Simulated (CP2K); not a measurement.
# C3H6FGe− (SMILES C=[C](C)[GeH-][F]) at PM6

Aim: the vertical singlet–triplet gap of C3H6FGe− at PM6, from 2 runs. 

The calculation is run with CP2K 2026.2.

2 further runs of the same task are left out: 1 that didn't finish, 1 set aside as unsound or not needed.

**1. The system as given**

The species is C3H6FGe− (11 atoms), meant as a singlet with charge -1. As SMILES, `C=[C](C)[GeH-][F]`. The shape comes from GFN2-xTB, which is rough for such elements, and wasn't checked as a minimum. This is one conformer, not always the lowest.

Bond lengths: C1–C2 1.325 Å, C2–C3 1.492 Å, C2–Ge4 2.072 Å, Ge4–F5 1.964 Å, C1–H6 1.093 Å, C1–H7 1.085 Å, C3–H8 1.089 Å, C3–H9 1.099 Å, C3–H10 1.089 Å. Some angles: C1–C2–C3 120.8°, C1–C2–Ge4 120.5°, C3–C2–Ge4 118.7°, C2–Ge4–F5 92.7°, C2–C1–H6 123.9°, C2–C1–H7 121.6°, C2–C3–H8 108.4°, C2–C3–H9 113.5°, C2–C3–H10 109.0°, H6–C1–H7 114.5°. A long bond or contact: Ge4–H11 1.931 Å.

**2. Energy and forces at PM6**

calc.inp reads:

```
&GLOBAL
  PROJECT_NAME calc
  RUN_TYPE ENERGY_FORCE
  PRINT_LEVEL MEDIUM
&END GLOBAL

&FORCE_EVAL
  METHOD Quickstep
  &DFT
    CHARGE -1
    &QS
      METHOD PM6
      EPS_DEFAULT 1.0E-10
      &SE
        &COULOMB
          CUTOFF [angstrom] 50
          RC_RANGE [angstrom] 0
        &END COULOMB
        &EXCHANGE
          CUTOFF [angstrom] 50
          RC_RANGE [angstrom] 0
        &END EXCHANGE
      &END SE
    &END QS
    &POISSON
      PERIODIC NONE
      POISSON_SOLVER ANALYTIC
    &END POISSON
    &SCF
      SCF_GUESS ATOMIC
      EPS_SCF 1.0E-07
      MAX_SCF 100
      &DIAGONALIZATION
        ALGORITHM STANDARD
      &END DIAGONALIZATION
      &MIXING
        METHOD DIRECT_P_MIXING
        ALPHA 0.4
      &END MIXING
    &END SCF
    &PRINT
      &MOMENTS
        PERIODIC F
        REFERENCE COM
        MAX_MOMENT 1
      &END MOMENTS
      &MO ON
        ENERGIES T
        OCCUPATION_NUMBERS T
        NDIGITS 6
        &EACH
          QS_SCF 0
        &END EACH
        ADD_LAST NUMERIC
      &END MO
      &HIRSHFELD OFF
      &END HIRSHFELD
    &END PRINT
  &END DFT
  &SUBSYS
    &CELL
      ABC 13.5 14.6 13.7
      PERIODIC NONE
    &END CELL
    &COORD
      C      0.660040     1.244030     0.933560
      C      0.272110     0.230190     0.174230
      C     -1.165120     0.051100    -0.183600
      Ge     1.647690    -1.163100    -0.504890
      F      0.926100    -1.124730    -2.331220
      H     -0.020070     1.996580     1.341120
      H      1.701620     1.387990     1.200000
      H     -1.488060    -0.928510     0.167190
      H     -1.821820     0.825330     0.237720
      H     -1.262010     0.049600    -1.268610
      H      0.549520    -2.568470     0.234500
    &END COORD
    &TOPOLOGY
      &CENTER_COORDINATES
      &END CENTER_COORDINATES
    &END TOPOLOGY
  &END SUBSYS
  &PRINT
    &FORCES ON
    &END FORCES
  &END PRINT
&END FORCE_EVAL
```

The run is started by

```sh
$ OMP_NUM_THREADS=1 cp2k.psmp -i calc.inp > calc.out 2>&1
```

Standard output:

```text
CP2K| version string:                                       CP2K version 2026.2
[...]
 GLOBAL| Method name                                                        CP2K
[...]
 GLOBAL| Run type                                                   ENERGY_FORCE
[...]
                             - Atoms:                                         11
[...]
                             - Spherical basis functions:                     26
[...]
 Number of electrons:                                                         30
[...]
     1 P_Mix/Diag. 0.40E+00    0.0     0.83301724       -30.3514873195 -3.04E+01
[...]
    24 DIIS/Diag.  0.85E-07    0.0     0.00000009       -36.7664280614 -2.84E-14
  *** SCF run converged in    24 steps ***
  Core-core repulsion energy [eV]:                           1908.45145159901972
  Core Hamiltonian energy [eV]:                             -1665.72244482314090
  Two-electron integral energy [eV]:                        -2486.38878757995144
  Electronic energy [eV]:                                   -2908.91683861311640
  Total energy [eV]:                                        -1000.46538701409690
  Atomic reference energy [eV]:                               998.40451772555866
  Heat of formation [kcal/mol]:                               -47.52477856900830
[...]
 SE_DIPOLE| Moment [Debye]          2.75076308      -0.58850720      -2.64578944
 SE_DIPOLE| Derivative [a.u.]       0.00000000       0.00000000       0.00000000
 ENERGY| Total FORCE_EVAL ( QS ) energy [hartree]            -36.766428061432315
 FORCES| Atomic forces [hartree/bohr]
 FORCES|   Atom     x               y               z               |f|
 FORCES|      1  5.56557590E-03  1.18818388E-02  1.10569410E-02   1.71583703E-02
 FORCES|      2  1.90345899E-02 -1.88117627E-02 -1.14915787E-02   2.91248075E-02
 FORCES|      3  2.02558281E-03 -1.33221601E-03  2.20324692E-03   3.27598568E-03
 FORCES|      4 -7.85858568E-02 -2.48869578E-02 -2.47822330E-03   8.24696257E-02
 FORCES|      5  1.57051834E-02 -4.85986086E-03  3.88001260E-02   4.21393025E-02
 FORCES|      6  7.25659135E-03 -5.66966952E-03 -3.15263912E-03   9.73357098E-03
 FORCES|      7 -4.63551240E-03  2.61359840E-03  4.14170978E-04   5.33764081E-03
 FORCES|      8 -4.83954154E-03 -3.33838451E-03  9.01925966E-04   5.94806220E-03
 FORCES|      9  1.51911637E-03 -2.55308461E-03 -1.79023631E-03   3.46855901E-03
 FORCES|     10 -2.59177357E-03  8.30530833E-04 -5.67793250E-03   6.29650611E-03
 FORCES|     11  3.95460446E-02  4.61259680E-02 -2.87858010E-02   6.72318147E-02
 FORCES| Sum     9.29811783E-16  6.80011603E-16  2.49800181E-16
 FORCES| Total atomic force                                       1.17871365E-15
[...]
```

It took 0.44 s on 1 thread of Arm Neoverse N1, shared host; peak memory 0.14 GiB.

**3. The triplet at the same level**

run.inp reads:

```
&GLOBAL
    PROJECT run
    RUN_TYPE ENERGY_FORCE
    PRINT_LEVEL MEDIUM
&END GLOBAL

&FORCE_EVAL
    METHOD QS
    &DFT
        CHARGE -1
        MULTIPLICITY 3
        UKS T
        &QS
            METHOD PM6
            EPS_DEFAULT 1.0E-10
            &SE
                &COULOMB
                    CUTOFF [angstrom] 50
                    RC_RANGE [angstrom] 0
                &END COULOMB
                &EXCHANGE
                    CUTOFF [angstrom] 50
                    RC_RANGE [angstrom] 0
                &END EXCHANGE
            &END SE
        &END QS
        &POISSON
            PERIODIC NONE
            POISSON_SOLVER ANALYTIC
        &END POISSON
        &SCF
            SCF_GUESS ATOMIC
            EPS_SCF 1.0E-07
            MAX_SCF 150
            ADDED_MOS 2
            &DIAGONALIZATION
                ALGORITHM STANDARD
            &END DIAGONALIZATION
            &MIXING
                METHOD DIRECT_P_MIXING
                ALPHA 0.4
            &END MIXING
        &END SCF
        &PRINT
            &MOMENTS
                PERIODIC F
                REFERENCE COM
                MAX_MOMENT 1
            &END MOMENTS
            &MO ON
                ENERGIES T
                OCCUPATION_NUMBERS T
                NDIGITS 6
                &EACH
                    QS_SCF 0
                &END EACH
                ADD_LAST NUMERIC
            &END MO
            &HIRSHFELD OFF
            &END HIRSHFELD
        &END PRINT
    &END DFT
    &SUBSYS
        &CELL
            ABC [angstrom] 13.5 14.6 13.7
            PERIODIC NONE
        &END CELL
        &COORD
            C      0.660040     1.244030     0.933560
            C      0.272110     0.230190     0.174230
            C     -1.165120     0.051100    -0.183600
            Ge     1.647690    -1.163100    -0.504890
            F      0.926100    -1.124730    -2.331220
            H     -0.020070     1.996580     1.341120
            H      1.701620     1.387990     1.200000
            H     -1.488060    -0.928510     0.167190
            H     -1.821820     0.825330     0.237720
            H     -1.262010     0.049600    -1.268610
            H      0.549520    -2.568470     0.234500
        &END COORD
        &TOPOLOGY
            &CENTER_COORDINATES
            &END CENTER_COORDINATES
        &END TOPOLOGY
    &END SUBSYS
    &PRINT
        &FORCES ON
        &END FORCES
    &END PRINT
&END FORCE_EVAL
```

The run is started by

```sh
$ OMP_NUM_THREADS=1 cp2k.psmp -i run.inp > run.out 2>&1
```

Standard output:

```text
CP2K| version string:                                       CP2K version 2026.2
[...]
 GLOBAL| Method name                                                        CP2K
[...]
 GLOBAL| Run type                                                   ENERGY_FORCE
[...]
                             - Atoms:                                         11
[...]
                             - Spherical basis functions:                     26
[...]
 Number of electrons:                                                         16
[...]
     1 P_Mix/Diag. 0.40E+00    0.0     0.41649801       -30.3514873195 -3.04E+01
[...]
    90 DIIS/Diag.  0.66E-07    0.0     0.00000010       -36.6590926930 -4.97E-14
  *** SCF run converged in    90 steps ***
  Core-core repulsion energy [eV]:                           1908.45145159901972
  Core Hamiltonian energy [eV]:                             -1670.42397430465371
  Two-electron integral energy [eV]:                        -2471.14424079308037
  Electronic energy [eV]:                                   -2905.99609470119412
  Total energy [eV]:                                         -997.54464310217418
  Atomic reference energy [eV]:                               998.40451772555866
  Heat of formation [kcal/mol]:                                19.82918145305522
[...]
 SE_DIPOLE| Moment [Debye]          1.54946954      -0.50202417      -4.29708869
 SE_DIPOLE| Derivative [a.u.]       0.00000000       0.00000000       0.00000000
 ENERGY| Total FORCE_EVAL ( QS ) energy [hartree]            -36.659092692995472
 FORCES| Atomic forces [hartree/bohr]
 FORCES|   Atom     x               y               z               |f|
 FORCES|      1  8.09469915E-03  1.39511267E-02  1.13600784E-02   1.97283925E-02
 FORCES|      2  2.98476885E-02 -1.90215121E-02 -2.07534756E-02   4.10293698E-02
 FORCES|      3  4.66205768E-03 -6.13321379E-03  3.48318235E-03   8.45480056E-03
 FORCES|      4 -9.95168558E-02 -2.60126189E-02  2.59416503E-02   1.06081243E-01
 FORCES|      5  1.11946269E-02  2.33119842E-03  1.67678622E-02   2.02956980E-02
 FORCES|      6  7.17530517E-03 -6.53271257E-03 -2.88066852E-03   1.01222324E-02
 FORCES|      7 -5.23541165E-03  2.74249771E-03  4.88400873E-04   5.93037640E-03
 FORCES|      8 -5.53095534E-03 -3.53225983E-03  4.24249276E-04   6.57634503E-03
 FORCES|      9  2.34507742E-03 -2.43433466E-03 -1.44786525E-03   3.67718467E-03
 FORCES|     10 -2.12536670E-03  6.73444217E-04 -6.96348241E-03   7.31168913E-03
 FORCES|     11  4.90891347E-02  4.39683848E-02 -2.64199317E-02   7.09998225E-02
 FORCES| Sum     2.22044605E-16  1.80411242E-16 -1.17961196E-16
 FORCES| Total atomic force                                       3.09462221E-16
[...]
```

Wall time 0.75 s (1 thread of Arm Neoverse N1, shared host); peak memory 0.13 GiB.

**4. Summary of results**

Level: PM6.

| quantity | value |
| --- | --- |
| singlet: total energy | -36.76643 Eh |
| singlet: HOMO energy | -3.20 eV |
| singlet: heat of formation at this unrelaxed shape | -47.5 kcal/mol |
| singlet: largest force on an atom | 4.241 eV/Å |
| triplet: total energy | -36.65909 Eh |
| triplet: HOMO energy (highest over α and β) | -0.30 eV |
| triplet: LUMO energy (lowest over α and β) | 2.50 eV |
| triplet: heat of formation at this unrelaxed shape | 19.8 kcal/mol |
| triplet: largest force on an atom | 5.455 eV/Å |
| vertical energy of the triplet above the singlet | 2.921 eV |

In words: At this shape the triplet lies 2.92 eV (67 kcal/mol) above the singlet. The largest force (singlet) is 4.24 eV/Å: the shape isn't a stationary point for this species at this level.
